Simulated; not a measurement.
# HgSO2: a short molecular-dynamics run

Aim: set HgSO2 (an amorphous cell, 16 atoms, not relaxed) in motion for 60 steps of 1 fs under a Langevin thermostat at 100 K, and see how temperature, energy and positions respond.

Method: DFT PBE, plane waves, PAW, scalar-relativistic, no spin polarisation.

## 1. The structure to begin with

The cell holds 16 atoms (Hg4O8S4): a = 5.834 Å, b = 7.766 Å, c = 7.520 Å, α = 87.50°, β = 87.64°, γ = 83.88°.

As a file:

```cif
data_structure
_symmetry_space_group_name_H-M 'P 1'
_symmetry_Int_Tables_number 1
_cell_length_a 5.8336
_cell_length_b 7.7660
_cell_length_c 7.5203
_cell_angle_alpha 87.502
_cell_angle_beta 87.643
_cell_angle_gamma 83.884
_cell_volume 338.21
loop_
_atom_site_label
_atom_site_type_symbol
_atom_site_fract_x
_atom_site_fract_y
_atom_site_fract_z
_atom_site_occupancy
S1 S 0.68026 0.22088 0.77512 1
S2 S 0.87398 0.64858 0.55361 1
S3 S 0.49070 0.52083 0.01072 1
S4 S 0.19585 0.05905 0.03288 1
O1 O 0.75846 0.83450 0.27426 1
O2 O 0.95103 0.14999 0.31441 1
O3 O 0.95929 0.82034 0.86880 1
O4 O 0.01875 0.95093 0.59130 1
O5 O 0.74662 0.06797 0.08196 1
O6 O 0.28437 0.12018 0.46556 1
O7 O 0.89553 0.36756 0.09505 1
O8 O 0.66745 0.03629 0.48914 1
Hg1 Hg 0.43827 0.83105 0.73816 1
Hg2 Hg 0.16283 0.36310 0.75798 1
Hg3 Hg 0.28524 0.77033 0.32074 1
Hg4 Hg 0.56999 0.38796 0.40004 1
```

## 2. Dynamics

File input.yaml:

```yaml
crystal:
  lattice:
    - [5.777466, -0.775888, 0.223926]
    - [1.836222, 7.53964, 0.304033]
    - [0.024674, 0.028407, 7.520177]
  atoms:
    - { symbol: S, position: [0.680256, 0.220878, 0.775121] }
    - { symbol: S, position: [0.873982, 0.648582, 0.553615] }
    - { symbol: S, position: [0.490699, 0.520827, 0.010717] }
    - { symbol: S, position: [0.195848, 0.059048, 0.032881] }
    - { symbol: O, position: [0.758456, 0.834501, 0.274264] }
    - { symbol: O, position: [0.951028, 0.14999, 0.314409] }
    - { symbol: O, position: [0.959293, 0.820342, 0.868801] }
    - { symbol: O, position: [0.01875, 0.950933, 0.591305] }
    - { symbol: O, position: [0.746621, 0.067974, 0.081964] }
    - { symbol: O, position: [0.284374, 0.12018, 0.465563] }
    - { symbol: O, position: [0.895529, 0.367562, 0.095052] }
    - { symbol: O, position: [0.667448, 0.036291, 0.48914] }
    - { symbol: Hg, position: [0.43827, 0.831048, 0.738157] }
    - { symbol: Hg, position: [0.162826, 0.363102, 0.757979] }
    - { symbol: Hg, position: [0.285243, 0.770335, 0.320739] }
    - { symbol: Hg, position: [0.569993, 0.387958, 0.400037] }
kpoints:
  mp_grid: { grid: [3, 2, 2] }
magnetization:
  spin_polarized: false
scf:
  occupations: { method: fermi_dirac, width: 0.1 }
hamiltonian:
  pseudopotentials: { kind: paw }
  xc: pbe
basis:
  ecutwfc: "550 eV"
  xc_grid: 3
md:
  timestep: 1.0
  n_steps: 60
  ensemble: nvt_langevin
  temperature: 100.0
  initial_velocities: maxwell_boltzmann
  seed: 96255
```

The run is started by

```bash
$ dft run input.yaml --threads 2 --pin off --max-ram 2560MiB --backend cpu --events-out ev --progress --plain --runs-dir out
```

Log (excerpt; [...] marks lines left out):

```text
Warning: md: disabling space-group detection — thermal motion breaks the input geometry's symmetry, so no spatial operation reduces the k-mesh or symmetrises the density; time reversal is kept, so that k and −k are solved as one point where they differ and the mesh holds both, and exact [...]
Warning: RAYON_NUM_THREADS=2 ignored (pool sized by the plan → 2); use --threads N
[...]
Pseudopotentials: kind: paw
Pseudopotential: S, paw, valence charge 6, recommended cutoff 420 eV (normal), S.paw
Pseudopotential: O, paw, valence charge 6, recommended cutoff 420 eV (normal), O.paw
Pseudopotential: Hg, paw, valence charge 20, recommended cutoff 420 eV (normal), Hg.paw
Functional definition: PBE
[...]
Crystal: 16 atoms, lattice volume = 338.207 Å³
Basis set: ecut = 550 eV, 9905 PW (Γ), exchange–correlation on 135×180×180 points (27 copies of the dense FFT grid, shifted against one another)
Bands: 92, of which v1, the nominal top of the filled ones, is band 76 counted from 1 (75 counted from 0)
Symmetry: 1 space group operations
k-points: 8 of 12 (time reversal used)
[...]
SCF iter   1: F=—  HF=-63359.200911 eV  |F-HF|=—  |Δ(HF+E_count)|=         —  Δρ=1.36e-2  dr2=1.34e0  ethr=1.77e-3  ⟨swp⟩=6.0  Hψ=2593  notcnv=0
[...]
md step     0: t =     0.00 fs  T =    93.8 K  F+E_penalty+E_count = -63359.13997838 eV  E_kin = 0.193890 eV  (9 SCF iters)
[...]
md step     1: t =     1.00 fs  T =    95.3 K  F+E_penalty+E_count = -63359.14401415 eV  E_kin = 0.197115 eV  (7 SCF iters)
[...]
SCF iter   7: F=-63359.155060 eV  HF=-63359.155060 eV  |F-HF|=2.54e-9  |Δ(HF+E_count)|=   2.50e-9  Δρ=1.00e-6  dr2=3.53e-9  ethr=1.05e-11  ⟨swp⟩=4.0  Hψ=2244  notcnv=0
```

## 3. More of the same log

Output, continued (excerpt; [...] marks lines left out):

```text
[...]
md step     2: t =     2.00 fs  T =    95.8 K  F+E_penalty+E_count = -63359.15506037 eV  E_kin = 0.198048 eV  (7 SCF iters)
[...]
md step    16: t =    16.00 fs  T =   710.7 K  F+E_penalty+E_count = -63360.38641139 eV  E_kin = 1.469788 eV  (5 SCF iters)
[...]
md step    30: t =    30.00 fs  T =  3831.7 K  F+E_penalty+E_count = -63367.80622887 eV  E_kin = 7.924618 eV  (9 SCF iters)
[...]
md step    44: t =    44.00 fs  T =  5843.0 K  F+E_penalty+E_count = -63374.77582152 eV  E_kin = 12.084280 eV  (7 SCF iters)
[...]
md step    58: t =    58.00 fs  T =  4262.7 K  F+E_penalty+E_count = -63375.28757604 eV  E_kin = 8.815876 eV  (9 SCF iters)
md step    59: t =    59.00 fs  T =  4377.6 K  F+E_penalty+E_count = -63375.66174957 eV  E_kin = 9.053558 eV  (9 SCF iters)
[...]
md step    60: t =    60.00 fs  T =  4460.7 K  F+E_penalty+E_count = -63376.00620698 eV  E_kin = 9.225351 eV  (13 SCF iters)
SCF converged after 13 iterations
Free energy (F): -63376.006207 eV
[...]
E sigma→0 (E₀):  -63375.846586 eV
Entropy (-TS):   -0.319243 eV (-19.953 meV/atom)
Fermi energy:    4.910392 eV
[...]
--- Forces (eV/Å), atoms counted from 1 ---
  atom   1  S      1.15562066     0.22248593     1.74459234
  atom   2  S     -5.65212589    -4.99034530    -6.86321494
  atom   3  S     -0.06330218    -0.54764540    -0.41008190
  atom   4  S      3.89612022     2.18543380     2.30640971
  atom   5  O      0.34468628    -2.67711128     1.31016729
  atom   6  O     -3.84027746    -2.98002599    -3.80196538
  atom   7  O      0.65501508     0.28908049     2.01443560
  atom   8  O      4.66491467     8.00968015     4.91511354
[...]
--- MD trajectory: 60 steps, t = 0.0 → 60.0 fs ---
  final state: T = 4460.7 K   F+E_penalty+E_count = -63376.00620698 eV   E_kin = 9.225351 eV
```

Run time: 14 min. Hardware: 2 threads of Arm Neoverse V1, shared host; peak memory 1.3 GiB.

## 4. The trajectory

One step in 5; energies are changes from step 0; msd is the mean square displacement from the start, the centre of mass held:

| time (fs) | T (K) | potential energy change (meV/atom) | msd O (Å²) | msd S (Å²) | msd Hg (Å²) |
| --- | --- | --- | --- | --- | --- |
| 0.0 | 94 | 0.0 | 0.000 | 0.000 | 0.000 |
| 5.0 | 132 | -5.9 | 0.000 | 0.000 | 0.000 |
| 10.0 | 282 | -25.6 | 0.002 | 0.001 | 0.000 |
| 15.0 | 612 | -66.0 | 0.008 | 0.005 | 0.000 |
| 20.0 | 1157 | -143.5 | 0.023 | 0.013 | 0.000 |
| 25.0 | 2174 | -289.7 | 0.059 | 0.029 | 0.001 |
| 30.0 | 3832 | -541.6 | 0.135 | 0.063 | 0.001 |
| 35.0 | 5747 | -850.4 | 0.280 | 0.123 | 0.001 |
| 40.0 | 5458 | -875.6 | 0.484 | 0.216 | 0.001 |
| 45.0 | 6213 | -1043.8 | 0.660 | 0.294 | 0.002 |
| 50.0 | 6566 | -1191.8 | 0.847 | 0.338 | 0.002 |
| 55.0 | 4520 | -1005.1 | 1.072 | 0.379 | 0.002 |
| 60.0 | 4461 | -1054.1 | 1.267 | 0.416 | 0.003 |

time (fs), T (K) and a bar:
```
      0.0         94 
      3.0        107 
      5.0        132 
      8.0        207 #
     10.0        282 #
     13.0        437 ##
     16.0        711 ###
     18.0        894 ####
     21.0       1330 ######
     23.0       1689 #######
     26.0       2479 ###########
     29.0       3431 ###############
     31.0       4265 ###################
     34.0       5473 ########################
     37.0       5920 ##########################
     39.0       5550 ########################
     42.0       5379 ########################
     44.0       5843 ##########################
     47.0       6786 ##############################
     50.0       6566 #############################
     52.0       5748 #########################
     55.0       4520 ####################
     57.0       4191 ##################
     60.0       4461 ####################
```

Bonds that form or break, judged by distance (formed within 1.15 times the sum of covalent radii and held on average over 12 fs, broken when stretched by half; pairs already stretched at the start don't count as bonds):

| time (fs) | bond | event |
| --- | --- | --- |
| 30.0 | S4–O9 | forms |
| 32.0 | S2–O5 | forms |
| 32.0 | S4–O6 | forms |
| 32.0 | O7–O8 | forms |
| 41.0 | S3–O11 | forms |
| 44.0 | S2–O8 | forms |
| 49.0 | O10–O12 | forms |
| 52.0 | S1–O9 | forms |
| 55.0 | O7–O8 | breaks |

Pair distribution over the second half of the run:

| r (Å) | g O–O | g S–O | g O–Hg |
| --- | --- | --- | --- |
| 0.68 | 0.00 | 0.00 | 0.00 |
| 0.84 | 0.00 | 0.00 | 0.00 |
| 1.00 | 0.66 | 0.00 | 0.00 |
| 1.16 | 1.78 | 0.17 | 0.00 |
| 1.32 | 0.78 | 3.14 | 0.00 |
| 1.48 | 0.66 | 2.35 | 0.00 |
| 1.64 | 0.51 | 1.77 | 0.00 |
| 1.80 | 0.39 | 1.68 | 0.00 |
| 1.96 | 0.50 | 1.06 | 0.06 |
| 2.12 | 1.53 | 0.69 | 0.45 |
| 2.28 | 2.75 | 1.03 | 0.94 |
| 2.44 | 1.32 | 0.71 | 1.15 |
| 2.60 | 1.18 | 0.60 | 1.27 |
| 2.76 | 0.94 | 0.53 | 1.56 |

First peaks of g(r), and the mean number of second-named atoms round a first-named one up to the next minimum:

| pair | peak (Å) | height | minimum (Å) | neighbours |
| --- | --- | --- | --- | --- |
| O–O | 1.16 | 1.8 | 1.80 | 0.3 |
| S–O | 1.40 | 3.2 | 2.04 | 1.2 |
| O–Hg | 2.68 | 1.6 | - | - |

## 5. Snapshots as a file

Extended XYZ, with forces in eV/Å:

```xyz
16
Lattice="5.777 -0.776 0.224 1.836 7.540 0.304 0.025 0.028 7.520" Properties=species:S:1:pos:R:3:forces:R:3 pbc="T T T" time_fs=10.0 T=282 dE=-0.4098
S     4.322    1.159    6.077   -0.217   -0.196    0.256
S     6.253    4.243    4.536    0.050    0.949   -0.726
S     3.798    3.517    0.349    0.696   -0.578    0.026
S     1.200    0.310    0.319   -2.210   -0.226    0.555
O     5.915    5.694    2.544   -0.436    0.043    1.097
O     5.833    0.414    2.600    0.986    0.032   -1.091
O     7.080    5.504    6.972    1.098    0.615   -1.213
O     1.843    7.145    4.726   -0.131   -0.897    0.759
O     4.477   -0.050    0.793    1.303   -0.048   -0.467
O     1.895    0.686    3.578   -0.076   -0.014   -0.017
O     5.818    2.045    1.035   -1.031    0.041    0.136
O     3.919   -0.240    3.850   -0.417    0.310    0.665
Hg    4.072    5.954    5.895    0.105    0.099    0.181
Hg    1.637    2.637    5.851   -0.295   -0.133    0.243
Hg    3.064    5.592    2.710    0.201    0.503   -0.314
Hg    4.022    2.488    3.261    0.374   -0.499   -0.089
16
Lattice="5.777 -0.776 0.224 1.836 7.540 0.304 0.025 0.028 7.520" Properties=species:S:1:pos:R:3:forces:R:3 pbc="T T T" time_fs=20.0 T=1157 dE=-2.2965
S     4.286    1.145    6.121   -0.218   -0.337    0.390
S     6.253    4.291    4.488   -0.180    1.583   -1.572
S     3.839    3.479    0.341    0.830   -0.773   -0.016
S     1.090    0.326    0.340   -3.538    0.104    1.388
O     5.891    5.670    2.659   -0.276   -0.890    1.960
O     5.942    0.437    2.504    1.698   -0.169   -1.673
O     7.149    5.588    6.866    1.421    0.957   -1.888
O     1.811    7.074    4.767   -0.543   -1.522    1.847
O     4.583   -0.046    0.738    1.997    0.194   -1.295
O     1.910    0.663    3.563    0.264    0.054   -0.215
O     5.717    2.017    1.057   -1.246    0.523    0.432
O     3.881   -0.221    3.904   -0.877    0.431    0.757
Hg    4.070    5.962    5.889    0.189    0.005   -0.013
Hg    1.650    2.638    5.856   -0.146   -0.144    0.152
Hg    3.061    5.591    2.707    0.314    0.417   -0.233
Hg    4.030    2.481    3.268    0.311   -0.433   -0.019
16
Lattice="5.777 -0.776 0.224 1.836 7.540 0.304 0.025 0.028 7.520" Properties=species:S:1:pos:R:3:forces:R:3 pbc="T T T" time_fs=30.0 T=3832 dE=-8.6663
S     4.247    1.120    6.166   -0.108   -0.196    0.116
S     6.254    4.387    4.397   -0.766    3.145   -3.336
S     3.908    3.433    0.333    1.233   -1.299    0.096
S     0.875    0.349    0.400   -5.172    1.625    2.997
O     5.854    5.589    2.900    0.388   -2.568    3.092
O     6.137    0.449    2.318    2.197   -1.131   -2.290
O     7.289    5.722    6.650    1.568    1.189   -2.898
O     1.743    6.927    4.917   -1.442   -2.094    3.320
O     4.799   -0.034    0.607    2.761   -0.539   -1.942
O     1.946    0.660    3.537    1.241   -0.133   -0.208
O     5.554    2.033    1.096   -1.558    1.896    0.366
O     3.792   -0.178    4.006   -1.557    0.904    0.888
Hg    4.070    5.973    5.884    0.612   -0.294   -0.130
Hg    1.656    2.635    5.861    0.045   -0.285    0.028
Hg    3.062    5.592    2.706    0.431    0.135   -0.116
Hg    4.041    2.470    3.272    0.127   -0.355    0.019
16
Lattice="5.777 -0.776 0.224 1.836 7.540 0.304 0.025 0.028 7.520" Properties=species:S:1:pos:R:3:forces:R:3 pbc="T T T" time_fs=40.0 T=5458 dE=-14.0093
S     4.208    1.097    6.204   -0.859    1.599   -1.988
S     6.245    4.557    4.236    2.889   -6.265    7.838
S     4.010    3.360    0.321    2.236   -2.774    0.526
S     0.570    0.420    0.535   10.269   -0.788    5.398
O     5.823    5.391    3.262   -2.864    6.061   -8.368
O     6.445    0.406    2.023    2.004   -0.542    0.838
O     7.506    5.893    6.404    2.680   -1.327   17.045
O     1.598    6.701    5.110   -3.837    0.887  -18.045
O     5.112   -0.069    0.368  -12.058    0.282   -4.667
O     2.037    0.652    3.512    3.303   -1.147    1.097
O     5.309    2.164    1.140   -2.868    3.792   -0.577
O     3.621   -0.105    4.143   -2.672    2.118    0.520
Hg    4.073    5.981    5.879    1.345   -0.620    0.415
Hg    1.657    2.630    5.862    0.101   -0.236   -0.170
Hg    3.069    5.588    2.703    0.457   -0.379   -0.025
Hg    4.051    2.461    3.275   -0.124   -0.663    0.163
16
Lattice="5.777 -0.776 0.224 1.836 7.540 0.304 0.025 0.028 7.520" Properties=species:S:1:pos:R:3:forces:R:3 pbc="T T T" time_fs=50.0 T=6566 dE=-19.0688
S     4.150    1.113    6.191   -0.088    0.884   -0.215
S     6.327    4.572    4.268   -1.377    1.810   -1.069
S     4.151    3.223    0.311   -4.633    3.362   -6.060
S     0.427    0.425    0.709   -1.288   -3.641   -2.955
O     5.630    5.493    3.204    1.017   -1.888    0.799
O     6.861    0.434    1.906    0.625    3.130    1.528
O     7.778    5.971    6.598    0.556   -1.720   -1.642
O     1.333    6.512    4.804    1.123    0.542    0.648
O     4.993   -0.098   -0.036   -0.696    1.903    2.173
O     2.297    0.587    3.554    1.334   -0.413    1.002
O     4.966    2.461    1.158    4.973   -3.252    4.471
O     3.322    0.063    4.279   -1.246    0.102   -0.532
Hg    4.082    5.985    5.878   -0.205   -0.590    0.663
Hg    1.659    2.624    5.861   -0.044    0.081   -0.195
Hg    3.079    5.581    2.700    0.276   -0.664   -0.211
Hg    4.062    2.449    3.280   -0.326    0.353    1.596
16
Lattice="5.777 -0.776 0.224 1.836 7.540 0.304 0.025 0.028 7.520" Properties=species:S:1:pos:R:3:forces:R:3 pbc="T T T" time_fs=60.0 T=4461 dE=-16.8662
S     4.103    1.146    6.166    1.156    0.222    1.745
S     6.391    4.534    4.325   -5.652   -4.990   -6.863
S     4.172    3.172    0.138   -0.063   -0.548   -0.410
S     0.324    0.333    0.791    3.896    2.185    2.306
O     5.417    5.625    3.010    0.345   -2.677    1.310
O     7.259    0.623    1.938   -3.840   -2.980   -3.802
O     8.081    5.967    6.750    0.655    0.289    2.014
O     1.174    6.440    4.583    4.665    8.010    4.915
O     4.726   -0.018   -0.371   -1.941    1.828   -1.096
O     2.508    0.561    3.518   -1.996    1.508   -3.005
O     4.888    2.608    1.406    1.056    0.270   -2.109
O     3.104    0.160    4.497    2.561   -2.096    3.045
Hg    4.088    5.983    5.883   -0.347   -1.486    0.661
Hg    1.665    2.615    5.857   -0.232    0.289   -0.154
Hg    3.088    5.574    2.696    0.528   -0.437   -0.424
Hg    4.072    2.438    3.293   -0.790    0.613    1.867
```

## 6. What came out

| quantity | value |
| --- | --- |
| length | 60 steps of 1 fs |
| temperature, first and last step | 94 and 4461 K |
| temperature, second half | mean 5421 K, from 3832 to 6916 K |
| potential energy, second half | -958 meV/atom from the start |
| mean square displacement, second half | O 0.674, S 0.264, Hg 0.002 Å² |
| bonds among non-metal atoms formed or broken | 9 |

In words: Against a set 100 K the second half averages 5421 K with a spread of 858 K (in equilibrium 16 atoms would scatter by about 20 K, over a far longer run); the potential energy of that half lies 958 meV/atom under the start, and the run is not yet in equilibrium. Bonds change: the first event comes at 30.0 fs (S4–O9 forms). Over the second half O atoms stand 0.8 Å (root mean square) from where they began, and the farthest move is 1.6 Å. Settings off the usual here: basis.xc_grid, basis.ecutwfc. Averages from a run of 60 fs with 16 atoms are rough.
